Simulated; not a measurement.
# HfO2: one candidate structure, part 2 of 2

Where does HfO2 go from the start given, AlB2 type (P6/mmm, No. 191)?

DFT PBE, scalar-relativistic, plane waves, PAW. Earlier steps stand in the parts before.

## (4) Relaxing cell and atoms

Input file input.yaml:

```yaml
crystal:
  lattice:
    - [3.6022813595, 0.0, 0.0]
    - [-1.8011406798, 3.1196671689, 0.0]
    - [0.0, 0.0, 2.7038890089]
  atoms:
    - { symbol: Hf, position: [0.0, 0.0, 0.0] }
    - { symbol: O, position: [0.3333333333, 0.6666666667, 0.5] }
    - { symbol: O, position: [0.6666666667, 0.3333333333, 0.5] }
basis:
  ecutwfc: 420
kpoints:
  mp_grid: { grid: [12, 12, 18] }
hamiltonian:
  xc: pbe
scf:
  occupations: { method: gaussian, width: 0.1 }
output:
  forces: true
  stress: true
  eigenvalues: true
relax:
  adjacent_minimum: "off"
  f_tol: 0.01
  max_steps: 80
  cell: { stress_tol: 0.05 }
```

Command:

```sh
dft run input.yaml --threads 1 --pin off --max-ram 2560MiB --backend cpu --events-out ev --progress --plain --runs-dir out
```

Standard output:

```text
Warning: RAYON_NUM_THREADS=1 ignored (pool sized by the plan → 1); use --threads N
Engine: dft, x86_64-unknown-linux-gnu
Pseudopotentials: kind: paw
Pseudopotential: Hf, paw, valence charge 26, recommended cutoff 420 eV (normal), Hf.paw
Pseudopotential: O, paw, valence charge 6, recommended cutoff 420 eV (normal), O.paw
Functional definition: PBE
  parameter kappa = 0.804
  parameter beta = 0.06672455060314922
  exchange = pbe_x(kappa = kappa, mu = beta*pi^2/3)
  correlation = pbe_c(beta = beta)
Crystal: 3 atoms, lattice volume = 30.386 Å³
Basis set: ecut = 420 eV, 597 PW (Γ), exchange–correlation on 50×50×40 points (8 copies of the dense FFT grid, shifted against one another)
Bands: 23, of which v1, the nominal top of the filled ones, is band 19 counted from 1 (18 counted from 0)
Symmetry: 24 space group operations
Space group: P6/mmm (ITA 191), of the structure as read, at distance tolerance 3.1e-5 Å
k-points: 190 of 2592
Non-local potential: Hf, projectors of the file, l = 0: 3, l = 1: 2, l = 2: 2, l = 3: 3
Non-local potential: O, projectors of the file, l = 0: 2, l = 1: 2, l = 2: 1
PAW form: soft (Blöchl's): semilocal exchange-correlation on the pseudo side does not see the compensation charge
PAW one-centre angular grid: Hf, 590 points (default); XC on 64 Gauss nodes
PAW one-centre angular grid: O, 110 points (default); XC on 64 Gauss nodes
Initial density: superposition of atomic densities (neutral atoms: chi_scale 0, normalization atom), corrected by the library's trained network
Initial wavefunctions: pseudopotential atomic-orbital guess
Functional: x = pbe(κ = 0.804, μ = 0.2195149727645171), c = pbe(β = 0.06672455060314922)
SCF iter   1: F=—  HF=-16855.726615 eV  |F-HF|=—  |Δ(HF+E_count)|=         —  Δρ=1.44e-2  dr2=4.98e-2  ethr=1.77e-3  ⟨swp⟩=4.2  Hψ=15830  notcnv=0
preconditioner: auto → none  [metal: Δε(μ)=0.019 eV  Ē_g=17.198 eV  σ=0.100 eV  W_gap=0.11  n_scr=8 (ndim 8)  ℏωp=40.4 eV  f_vac=0.000  D(μ)=1.18/eV (n_scr^D=8)  sad-step TF]
SCF iter   2: F=—  HF=-16855.722212 eV  |F-HF|=—  |Δ(HF+E_count)|=   4.40e-3  Δρ=8.70e-3  dr2=2.35e-2  ethr=1.31e-4  ⟨swp⟩=1.0  Hψ=5897  notcnv=0
SCF iter   3: F=—  HF=-16855.718392 eV  |F-HF|=—  |Δ(HF+E_count)|=   3.82e-3  Δρ=1.13e-3  dr2=1.52e-4  ethr=6.18e-5  ⟨swp⟩=2.0  Hψ=5063  notcnv=0  defer=1
SCF iter   4: F=—  HF=-16855.718378 eV  |F-HF|=—  |Δ(HF+E_count)|=   1.43e-5  Δρ=5.99e-4  dr2=5.57e-5  ethr=4.01e-7  ⟨swp⟩=2.4  Hψ=8181  notcnv=0  defer=1
SCF iter   5: F=—  HF=-16855.718308 eV  |F-HF|=—  |Δ(HF+E_count)|=   6.98e-5  Δρ=1.07e-4  dr2=4.15e-6  ethr=1.46e-7  ⟨swp⟩=2.4  Hψ=7998  notcnv=0  defer=1
SCF iter   6: F=—  HF=-16855.718155 eV  |F-HF|=—  |Δ(HF+E_count)|=   1.53e-4  Δρ=2.65e-5  dr2=7.33e-8  ethr=2.63e-10  ⟨swp⟩=4.3  Hψ=22371  notcnv=0
SCF iter   7: F=-16855.718155 eV  HF=-16855.718155 eV  |F-HF|=1.56e-9  |Δ(HF+E_count)|=   2.99e-8  Δρ=4.91e-6  dr2=3.67e-9  ethr=1.93e-10  ⟨swp⟩=4.5  Hψ=16110  notcnv=0
SCF 1 converged in 7 iterations: F = -16855.718155 eV  dr2 = 3.67e-9
relax step   1: F+E_penalty+E_count = -16855.71815490 eV  Δ(F+E_penalty+E_count) = +0.000e0 eV  max|allowed force component| = 4.934e-17 eV/Å  Δτ_max = 0.0000 Å  P = -0.343 GPa  Ω = 30.386 Å³  (7 SCF iters, dr2 threshold 1.00e-7 eV, accepted)
Crystal: 3 atoms, lattice volume = 30.233 Å³
Initial density: handed on by an earlier stage of this run
Initial wavefunctions: those handed on with the density
iter 1 solved again at ethr=1.47e-5 eV; its pass at ethr=3.10e-3 eV (dr2=5.58e-3 eV) is discarded
SCF iter   1: F=—  HF=-16855.714737 eV  |F-HF|=—  |Δ(HF+E_count)|=         —  Δρ=4.47e-3  dr2=5.64e-3  ethr=1.47e-5  ⟨swp⟩=1.4  Hψ=22704  notcnv=0
preconditioner: auto → none  [metal: Δε(μ)=0.012 eV  Ē_g=17.208 eV  σ=0.100 eV  W_gap=0.07  n_scr=8 (ndim 8)  ℏωp=40.5 eV  f_vac=0.000  D(μ)=1.27/eV (n_scr^D=8)]
SCF iter   2: F=—  HF=-16855.713657 eV  |F-HF|=—  |Δ(HF+E_count)|=   1.08e-3  Δρ=1.09e-3  dr2=2.22e-4  ethr=1.47e-5  ⟨swp⟩=1.6  Hψ=4568  notcnv=0
SCF iter   3: F=—  HF=-16855.713468 eV  |F-HF|=—  |Δ(HF+E_count)|=   1.89e-4  Δρ=2.50e-4  dr2=5.95e-6  ethr=5.84e-7  ⟨swp⟩=2.1  Hψ=6244  notcnv=0
SCF iter   4: F=—  HF=-16855.713470 eV  |F-HF|=—  |Δ(HF+E_count)|=   2.35e-6  Δρ=6.66e-5  dr2=6.52e-7  ethr=1.57e-8  ⟨swp⟩=2.0  Hψ=7893  notcnv=0
iter 5 did not close the SCF: its close was put off for the readings that it lacked (scf_convergence_deferred on its scf_iter line)
SCF iter   5: F=-16855.713470 eV  HF=-16855.713470 eV  |F-HF|=1.92e-8  |Δ(HF+E_count)|=   4.46e-7  Δρ=2.25e-5  dr2=5.70e-8  ethr=1.72e-9  ⟨swp⟩=2.0  Hψ=7926  notcnv=0
SCF iter   6: F=-16855.713470 eV  HF=-16855.713470 eV  |F-HF|=4.18e-10  |Δ(HF+E_count)|=   3.62e-8  Δρ=4.19e-6  dr2=1.88e-9  ethr=1.50e-10  ⟨swp⟩=2.6  Hψ=16831  notcnv=0
SCF 2 converged in 6 iterations: F = -16855.713470 eV  dr2 = 1.88e-9
relax step   2: F+E_penalty+E_count = -16855.71346978 eV  Δ(F+E_penalty+E_count) = +4.685e-3 eV  max|allowed force component| = 2.220e-16 eV/Å  Δτ_max = 0.0000 Å  P = +0.600 GPa  Ω = 30.233 Å³  energy of the carried Pulay correction = +9.022e-4 eV  (6 SCF iters, dr2 threshold 3.00e-7 eV, rejected (line search))
Crystal: 3 atoms, lattice volume = 30.339 Å³
iter 1 solved again at ethr=8.21e-6 eV; its pass at ethr=3.10e-3 eV (dr2=3.12e-3 eV) is discarded
SCF iter   1: F=—  HF=-16855.720204 eV  |F-HF|=—  |Δ(HF+E_count)|=         —  Δρ=3.37e-3  dr2=3.22e-3  ethr=8.21e-6  ⟨swp⟩=1.9  Hψ=22257  notcnv=0
preconditioner: auto → none  [metal: Δε(μ)=0.001 eV  Ē_g=17.206 eV  σ=0.100 eV  W_gap=0.01  n_scr=8 (ndim 8)  ℏωp=40.4 eV  f_vac=0.000  D(μ)=1.38/eV (n_scr^D=8)]
SCF iter   2: F=—  HF=-16855.719632 eV  |F-HF|=—  |Δ(HF+E_count)|=   5.71e-4  Δρ=7.75e-4  dr2=1.20e-4  ethr=8.21e-6  ⟨swp⟩=1.4  Hψ=4518  notcnv=0
SCF iter   3: F=—  HF=-16855.719611 eV  |F-HF|=—  |Δ(HF+E_count)|=   2.15e-5  Δρ=2.12e-4  dr2=7.05e-6  ethr=3.16e-7  ⟨swp⟩=1.9  Hψ=5518  notcnv=0
SCF iter   4: F=—  HF=-16855.719463 eV  |F-HF|=—  |Δ(HF+E_count)|=   1.48e-4  Δρ=5.39e-5  dr2=5.27e-7  ethr=1.86e-8  ⟨swp⟩=2.0  Hψ=7953  notcnv=0
SCF iter   5: F=—  HF=-16855.719462 eV  |F-HF|=—  |Δ(HF+E_count)|=   8.04e-7  Δρ=2.01e-5  dr2=6.43e-8  ethr=1.39e-9  ⟨swp⟩=2.0  Hψ=7938  notcnv=0
SCF iter   6: F=—  HF=-16855.719462 eV  |F-HF|=—  |Δ(HF+E_count)|=   7.69e-9  Δρ=3.69e-6  dr2=1.27e-9  ethr=1.69e-10  ⟨swp⟩=2.6  Hψ=7464  notcnv=0
SCF iter   7: F=—  HF=-16855.719462 eV  |F-HF|=—  |Δ(HF+E_count)|=   1.10e-9  Δρ=7.72e-7  dr2=1.36e-10  ethr=3.34e-12  ⟨swp⟩=2.1  Hψ=6691  notcnv=0
SCF iter   8: F=-16855.719462 eV  HF=-16855.719462 eV  |F-HF|=0.00e0  |Δ(HF+E_count)|=  7.28e-12  Δρ=4.01e-8  dr2=1.94e-13  ethr=1.00e-12  ⟨swp⟩=5.9  Hψ=21154  notcnv=0
the search or the solves at the SCF's close seem to have found levels that the self-consistency loop had missed (the run counts 1). By its estimate they hold under 1e-12 electrons; where the run keeps them, the occupations were computed again with them
SCF 3 converged in 8 iterations: F = -16855.719462 eV  dr2 = 1.94e-13
relax step   3: F+E_penalty+E_count = -16855.71946199 eV  Δ(F+E_penalty+E_count) = -1.307e-3 eV  max|allowed force component| = 2.220e-16 eV/Å  Δτ_max = 0.0000 Å  P = -0.057 GPa  Ω = 30.339 Å³  energy of the carried Pulay correction = +2.730e-4 eV  (8 SCF iters, accepted)
Crystal: 3 atoms, lattice volume = 30.334 Å³
iter 1 solved again at ethr=1.14e-9 eV; its pass at ethr=3.10e-3 eV (dr2=4.34e-7 eV) is discarded
SCF iter   1: F=—  HF=-16855.719637 eV  |F-HF|=—  |Δ(HF+E_count)|=         —  Δρ=3.12e-5  dr2=4.14e-7  ethr=1.14e-9  ⟨swp⟩=2.1  Hψ=21965  notcnv=0
preconditioner: auto → none  [metal: Δε(μ)=0.008 eV  Ē_g=17.204 eV  σ=0.100 eV  W_gap=0.04  n_scr=8 (ndim 8)  ℏωp=40.5 eV  f_vac=0.000  D(μ)=1.35/eV (n_scr^D=8)]
SCF iter   2: F=—  HF=-16855.719487 eV  |F-HF|=—  |Δ(HF+E_count)|=   1.50e-4  Δρ=1.22e-5  dr2=5.83e-8  ethr=1.09e-9  ⟨swp⟩=2.0  Hψ=7244  notcnv=0
iter 3 did not close the SCF: its close was put off for the readings that it lacked (scf_convergence_deferred on its scf_iter line)
SCF iter   3: F=-16855.719487 eV  HF=-16855.719487 eV  |F-HF|=7.13e-10  |Δ(HF+E_count)|=   8.60e-9  Δρ=2.50e-6  dr2=1.16e-9  ethr=1.54e-10  ⟨swp⟩=1.9  Hψ=5007  notcnv=0
iter 4 did not close the SCF: its close was put off for the readings that it lacked (scf_convergence_deferred on its scf_iter line)
SCF iter   4: F=-16855.719487 eV  HF=-16855.719487 eV  |F-HF|=1.67e-10  |Δ(HF+E_count)|=  2.40e-10  Δρ=1.01e-6  dr2=1.43e-10  ethr=3.05e-12  ⟨swp⟩=2.0  Hψ=7926  notcnv=0
iter 5 did not close the SCF: its close was put off for the readings that it lacked (scf_convergence_deferred on its scf_iter line)
SCF iter   5: F=-16855.719487 eV  HF=-16855.719487 eV  |F-HF|=3.27e-11  |Δ(HF+E_count)|=  3.27e-11  Δρ=3.18e-7  dr2=2.75e-11  ethr=1.00e-12  ⟨swp⟩=2.0  Hψ=6845  notcnv=0
SCF iter   6: F=-16855.719487 eV  HF=-16855.719487 eV  |F-HF|=7.28e-12  |Δ(HF+E_count)|=  7.28e-12  Δρ=9.96e-8  dr2=8.92e-13  ethr=1.00e-12  ⟨swp⟩=2.1  Hψ=11369  notcnv=0
SCF 4 converged in 6 iterations: F = -16855.719487 eV  dr2 = 8.92e-13
relax step   4: F+E_penalty+E_count = -16855.71948717 eV  Δ(F+E_penalty+E_count) = -2.519e-5 eV  max|allowed force component| = 1.542e-16 eV/Å  Δτ_max = 0.0000 Å  P = -0.022 GPa  Ω = 30.334 Å³  energy of the carried Pulay correction = +2.969e-4 eV  (6 SCF iters, dr2 threshold 1.77e-8 eV, accepted)
Initial wavefunctions: pseudopotential atomic-orbital guess (no wavefunctions were taken with the density)
iter 1 solved again at ethr=1.26e-8 eV; its pass at ethr=3.10e-3 eV (dr2=4.78e-6 eV) is discarded
SCF iter   1: F=—  HF=-16855.719394 eV  |F-HF|=—  |Δ(HF+E_count)|=         —  Δρ=3.20e-5  dr2=3.77e-8  ethr=1.26e-8  ⟨swp⟩=3.6  Hψ=30529  notcnv=0
preconditioner: auto → none  [metal: Δε(μ)=0.008 eV  Ē_g=17.204 eV  σ=0.100 eV  W_gap=0.05  n_scr=8 (ndim 8)  ℏωp=40.5 eV  f_vac=0.000  D(μ)=1.35/eV (n_scr^D=8)]
SCF iter   2: F=—  HF=-16855.719242 eV  |F-HF|=—  |Δ(HF+E_count)|=   1.52e-4  Δρ=1.65e-5  dr2=1.14e-8  ethr=9.92e-11  ⟨swp⟩=2.3  Hψ=8018  notcnv=0
SCF iter   3: F=—  HF=-16855.719242 eV  |F-HF|=—  |Δ(HF+E_count)|=   3.66e-8  Δρ=4.39e-6  dr2=1.40e-9  ethr=3.00e-11  ⟨swp⟩=2.0  Hψ=7234  notcnv=0
SCF iter   4: F=—  HF=-16855.719242 eV  |F-HF|=—  |Δ(HF+E_count)|=   2.95e-9  Δρ=1.16e-6  dr2=2.55e-10  ethr=3.69e-12  ⟨swp⟩=2.0  Hψ=7801  notcnv=0
iter 5 did not close the SCF: its close was put off for the readings that it lacked (scf_convergence_deferred on its scf_iter line)
SCF iter   5: F=-16855.719242 eV  HF=-16855.719242 eV  |F-HF|=3.64e-12  |Δ(HF+E_count)|=  6.91e-11  Δρ=4.30e-7  dr2=1.86e-11  ethr=1.00e-12  ⟨swp⟩=2.4  Hψ=7572  notcnv=0
SCF iter   6: F=-16855.719242 eV  HF=-16855.719242 eV  |F-HF|=0.00e0  |Δ(HF+E_count)|=  1.82e-11  Δρ=1.75e-7  dr2=3.70e-12  ethr=1.00e-12  ⟨swp⟩=4.9  Hψ=21892  notcnv=0
SCF 5 converged in 6 iterations: F = -16855.719242 eV  dr2 = 3.70e-12
relax step   5: F+E_penalty+E_count = -16855.71924201 eV  Δ(F+E_penalty+E_count) = +2.452e-4 eV  max|allowed force component| = 1.912e-16 eV/Å  Δτ_max = 0.0000 Å  P = -0.035 GPa  Ω = 30.334 Å³  stress off target by 5.29e-2 GPa  SCF on the basis re-selected at this cell (its energy is not comparable with the rows above)  (6 SCF iters)
basis re-selected at this cell: Δ(F+E_penalty+E_count) = +2.452e-4 eV, ΔP = -0.013 GPa vs the last step (what re-selecting the basis moved, of the pressure what is left beyond the Pulay correction that the steps carried, after the strain that the cell walked since its last selection, with what the two solves' SCF thresholds leave and, on support functions, any second-order correction that the steps lacked; it is no measure of the basis error at this ecutwfc). This SCF's stress stands 5.29e-2 GPa from its target on what of the cell is left free (relax.cell.stress_tol is 5.00e-2 GPa) and its largest allowed force component is 1.91e-16 eV/Å (relax.f_tol is 1.00e-2 eV/Å): not within both, so this SCF does not close the relaxation
Crystal: 3 atoms, lattice volume = 30.329 Å³
iter 1 solved again at ethr=7.68e-10 eV; its pass at ethr=3.10e-3 eV (dr2=2.92e-7 eV) is discarded
SCF iter   1: F=—  HF=-16855.719416 eV  |F-HF|=—  |Δ(HF+E_count)|=         —  Δρ=2.43e-5  dr2=2.67e-7  ethr=7.68e-10  ⟨swp⟩=2.0  Hψ=21821  notcnv=0
SCF iter   2: F=—  HF=-16855.719266 eV  |F-HF|=—  |Δ(HF+E_count)|=   1.51e-4  Δρ=1.08e-5  dr2=4.72e-8  ethr=7.02e-10  ⟨swp⟩=2.0  Hψ=7247  notcnv=0
iter 3 did not close the SCF: its close was put off for the readings that it lacked (scf_convergence_deferred on its scf_iter line)
SCF iter   3: F=-16855.719266 eV  HF=-16855.719266 eV  |F-HF|=9.50e-10  |Δ(HF+E_count)|=   6.96e-9  Δρ=2.54e-6  dr2=1.19e-9  ethr=1.24e-10  ⟨swp⟩=2.0  Hψ=5263  notcnv=0
iter 4 did not close the SCF: its close was put off for the readings that it lacked (scf_convergence_deferred on its scf_iter line)
SCF iter   4: F=-16855.719266 eV  HF=-16855.719266 eV  |F-HF|=1.09e-10  |Δ(HF+E_count)|=  3.75e-10  Δρ=9.99e-7  dr2=1.23e-10  ethr=3.14e-12  ⟨swp⟩=2.0  Hψ=7984  notcnv=0
iter 5 did not close the SCF: its close was put off for the readings that it lacked (scf_convergence_deferred on its scf_iter line)
SCF iter   5: F=-16855.719266 eV  HF=-16855.719266 eV  |F-HF|=4.37e-11  |Δ(HF+E_count)|=  2.55e-11  Δρ=4.56e-7  dr2=5.47e-11  ethr=1.00e-12  ⟨swp⟩=2.0  Hψ=6840  notcnv=0
SCF iter   6: F=-16855.719266 eV  HF=-16855.719266 eV  |F-HF|=3.64e-12  |Δ(HF+E_count)|=  3.64e-12  Δρ=1.50e-7  dr2=4.79e-12  ethr=1.00e-12  ⟨swp⟩=2.1  Hψ=12505  notcnv=0
SCF 6 converged in 6 iterations: F = -16855.719266 eV  dr2 = 4.79e-12
relax step   6: F+E_penalty+E_count = -16855.71926564 eV  Δ(F+E_penalty+E_count) = -2.363e-5 eV  max|allowed force component| = 1.974e-16 eV/Å  Δτ_max = 0.0000 Å  P = -0.001 GPa  Ω = 30.329 Å³  energy of the carried Pulay correction = +2.303e-5 eV  (6 SCF iters, dr2 threshold 6.99e-9 eV, accepted)
iter 1 solved again at ethr=1.28e-8 eV; its pass at ethr=3.10e-3 eV (dr2=4.87e-6 eV) is discarded
SCF iter   1: F=—  HF=-16855.719399 eV  |F-HF|=—  |Δ(HF+E_count)|=         —  Δρ=7.94e-6  dr2=1.04e-8  ethr=1.28e-8  ⟨swp⟩=3.6  Hψ=30504  notcnv=0
SCF iter   2: F=—  HF=-16855.719250 eV  |F-HF|=—  |Δ(HF+E_count)|=   1.49e-4  Δρ=5.16e-6  dr2=5.34e-9  ethr=2.73e-11  ⟨swp⟩=3.0  Hψ=9536  notcnv=0
SCF iter   3: F=—  HF=-16855.719250 eV  |F-HF|=—  |Δ(HF+E_count)|=  3.78e-10  Δρ=3.10e-6  dr2=1.76e-9  ethr=1.41e-11  ⟨swp⟩=1.0  Hψ=4371  notcnv=0
SCF iter   4: F=—  HF=-16855.719250 eV  |F-HF|=—  |Δ(HF+E_count)|=  4.15e-10  Δρ=1.56e-6  dr2=3.83e-10  ethr=4.63e-12  ⟨swp⟩=1.1  Hψ=4394  notcnv=0
SCF iter   5: F=—  HF=-16855.719250 eV  |F-HF|=—  |Δ(HF+E_count)|=  1.89e-10  Δρ=8.40e-7  dr2=1.14e-10  ethr=1.01e-12  ⟨swp⟩=1.1  Hψ=4450  notcnv=0
SCF iter   6: F=-16855.719250 eV  HF=-16855.719250 eV  |F-HF|=3.64e-12  |Δ(HF+E_count)|=  6.91e-11  Δρ=3.68e-7  dr2=2.30e-11  ethr=1.00e-12  ⟨swp⟩=4.8  Hψ=21715  notcnv=0
SCF 7 converged in 6 iterations: F = -16855.719250 eV  dr2 = 2.30e-11
relax step   7: F+E_penalty+E_count = -16855.71925006 eV  Δ(F+E_penalty+E_count) = +1.558e-5 eV  max|allowed force component| = 1.912e-16 eV/Å  Δτ_max = 0.0000 Å  P = -0.002 GPa  Ω = 30.329 Å³  stress off target by 2.00e-3 GPa  SCF on the basis re-selected at this cell (its energy is not comparable with the rows above)  (6 SCF iters)
basis re-selected at this cell: Δ(F+E_penalty+E_count) = +1.558e-5 eV, ΔP = -0.001 GPa vs the last step (what re-selecting the basis moved, of the pressure what is left beyond the Pulay correction that the steps carried, after the strain that the cell walked since its last selection, with what the two solves' SCF thresholds leave and, on support functions, any second-order correction that the steps lacked; it is no measure of the basis error at this ecutwfc). This SCF's stress stands 2.00e-3 GPa from its target on what of the cell is left free (relax.cell.stress_tol is 5.00e-2 GPa) and its largest allowed force component is 1.91e-16 eV/Å (relax.f_tol is 1.00e-2 eV/Å): within both
SCF converged after 6 iterations
Free energy (F): -16855.719250 eV
Harris-Foulkes:  -16855.719250 eV  (|F-HF|=3.64e-12)
Internal energy: -16855.712493 eV  (E = F + TS)
E sigma→0 (E₀):  -16855.715872 eV
Entropy (-TS):   -0.006757 eV (-2.252 meV/atom)
Fermi energy:    19.031683 eV
--- Per-component energies (eV) ---
  E_band       = 115.453924
  E_kinetic    = 769.276723
  E_local      = -5245.830544  (includes V_loc(G=0)·N_el)
  E_nonlocal   = -1148.360846
  E_hartree    = 2417.277143
  E_xc         = -446.856819
  E_vxc        = -453.866115  (∫ρ·V_xc dr)
  E_paw        = -7239.701559  (= ΣΔE_a)
  E_vpaw       = 1359.675711  (= ΣTr[D̂ρ^β])
  E_aug_tail   = 0.004751  (compensation charges beyond the density's cutoff)
  E_ewald      = -5961.521342
  E_smearing   = -0.006757  (= −TS)
  E_closure    = 0.000000  (closes the sum)
  Σ components = -16855.719250   (vs F -16855.719250, Δ=0.00e0)
--- Forces (eV/Å), atoms counted from 1 ---
  atom   1  Hf     0.00000000     0.00000000     0.00000000
  atom   2  O      0.00000000    -0.00000000     0.00000000
  atom   3  O     -0.00000000     0.00000000     0.00000000
  max |Σ_I F_I| component: 5.55e-17 eV/Å
--- Stress (GPa, compression-positive) ---
       -0.001998      -0.000000      -0.000000
       -0.000000      -0.001998      -0.000000
       -0.000000      -0.000000      -0.001194
  P = ⅓ Tr σ = -0.0017 GPa (-0.017 kbar)
--- Band table (eV; the first three rows and the last of 190) ---
  k-point 0: bands = ["-43.6939", "-12.2500", "-12.2500", "-11.4582", "-1.6941", "2.9510", "6.3884", "6.3884", "6.4460", "6.4488", "6.4488", "6.4958", "6.5116", "12.4199", "12.4199", "16.1236", "16.7698", "17.6820", "17.6820", "18.4373", "22.3186", "24.0974", "24.0974"]
  k-point 1: bands = ["-43.6896", "-12.2437", "-12.2437", "-11.5192", "-1.6546", "2.9672", "6.3914", "6.3914", "6.4461", "6.4466", "6.4466", "6.4938", "6.5052", "12.4586", "12.4586", "15.8010", "17.0558", "17.6065", "17.6065", "18.3606", "22.5668", "24.0018", "24.0018"]
  k-point 2: bands = ["-43.6771", "-12.2256", "-12.2256", "-11.6915", "-1.5413", "3.0145", "6.4002", "6.4002", "6.4402", "6.4402", "6.4464", "6.4880", "6.4880", "12.5724", "12.5724", "15.1226", "17.3909", "17.3909", "17.7165", "18.1434", "23.2073", "23.7260", "23.7260"]
  k-point 189: bands = ["-43.5414", "-13.1362", "-12.1516", "-12.1516", "0.8893", "0.8893", "6.3674", "6.4285", "6.4384", "6.4384", "6.4401", "6.4941", "6.4941", "12.9538", "13.5721", "13.5721", "15.2173", "15.2173", "19.9020", "23.1009", "23.4111", "23.4111", "24.3083"]
--- Relaxed structure (5 steps of the walk, 4 accepted, 2 SCFs on fresh bases) ---
  F+E_penalty+E_count = -16855.71925006 eV   max|allowed force component| = 1.912e-16 eV/Å   (the final SCF, on the basis selected at the relaxed cell)
  cell:  # Å, volume = 30.3294 Å³
    - [3.6056447193427035, 2.8894549666212185e-11, 0.0]
    - [-1.802822359696375, 3.122579923957547, 0.0]
    - [0.0, 0.0, 2.6938109693843253]
  atoms:
    - { symbol: Hf, position: [-1.2294253197941858e-35, 2.143580192909414e-36, 0.0] }
    - { symbol: O, position: [0.33333333333333326, 0.6666666666666665, 0.49999999999999994] }
    - { symbol: O, position: [0.6666666666666665, 0.33333333333333326, 0.49999999999999994] }
```

Run time: 76 s. Hardware: 1 thread of Intel Xeon Platinum 8259CL at 2.50GHz (Skylake/Cascade Lake), shared host; peak memory 0.47 GiB.

Relaxation path:

```csv
step,E - E(step 1) (eV/cell),largest force component (eV/Å),pressure (GPa),volume (Å³)
1,0.0000,0.0000,-0.34,30.39
2,0.0047,0.0000,0.60,30.23
3,-0.0013,0.0000,-0.06,30.34
4,-0.0013,0.0000,-0.02,30.33
5,-0.0011,0.0000,-0.04,30.33
6,-0.0011,0.0000,0.00,30.33
7,-0.0011,0.0000,0.00,30.33
```

Step 1 is the start. Steps 5, 7 each repeat the geometry before them on a plane-wave basis chosen anew, so the energy can jump there without any move. Step 2 was tried and not accepted.

|  | before | after | change |
| --- | --- | --- | --- |
| a (Å) | 3.602 | 3.606 | +0.1 % |
| b (Å) | 3.602 | 3.606 | +0.1 % |
| c (Å) | 2.704 | 2.694 | -0.4 % |
| volume (Å³/atom) | 10.13 | 10.11 | -0.2 % |
| shortest distance (Å) | 2.080 | 2.082 | +0.1 % |
| space group (0.01 Å) | P6/mmm | P6/mmm | same |

Forces and stress were held to the start's 24 operations: a distortion of lower symmetry was not tested.

## (5) Results

What follows sums up all 2 parts. Changes of volume or cell count from the first structure of part 1.

Formation energies count from the elements, computed with the same settings in runs not shown here.

| quantity | value |
| --- | --- |
| cell | a = 3.606 Å, b = 3.606 Å, c = 2.694 Å, α = 90.00°, β = 90.00°, γ = 120.00° |
| space group | P6/mmm (No. 191) |
| volume | 10.11 Å³/atom |
| gap on the mesh | none (metal) |
| formation energy from the elements | -1.473 eV/atom |

**Reading.** The space group stayed P6/mmm, and from the first guess the volume went from 11.03 to 10.11 Å³/atom. With -1.47 eV/atom it lies under the elements, which doesn't yet make it stable against other compounds of them. The runs treat Hf without spin-orbit coupling.
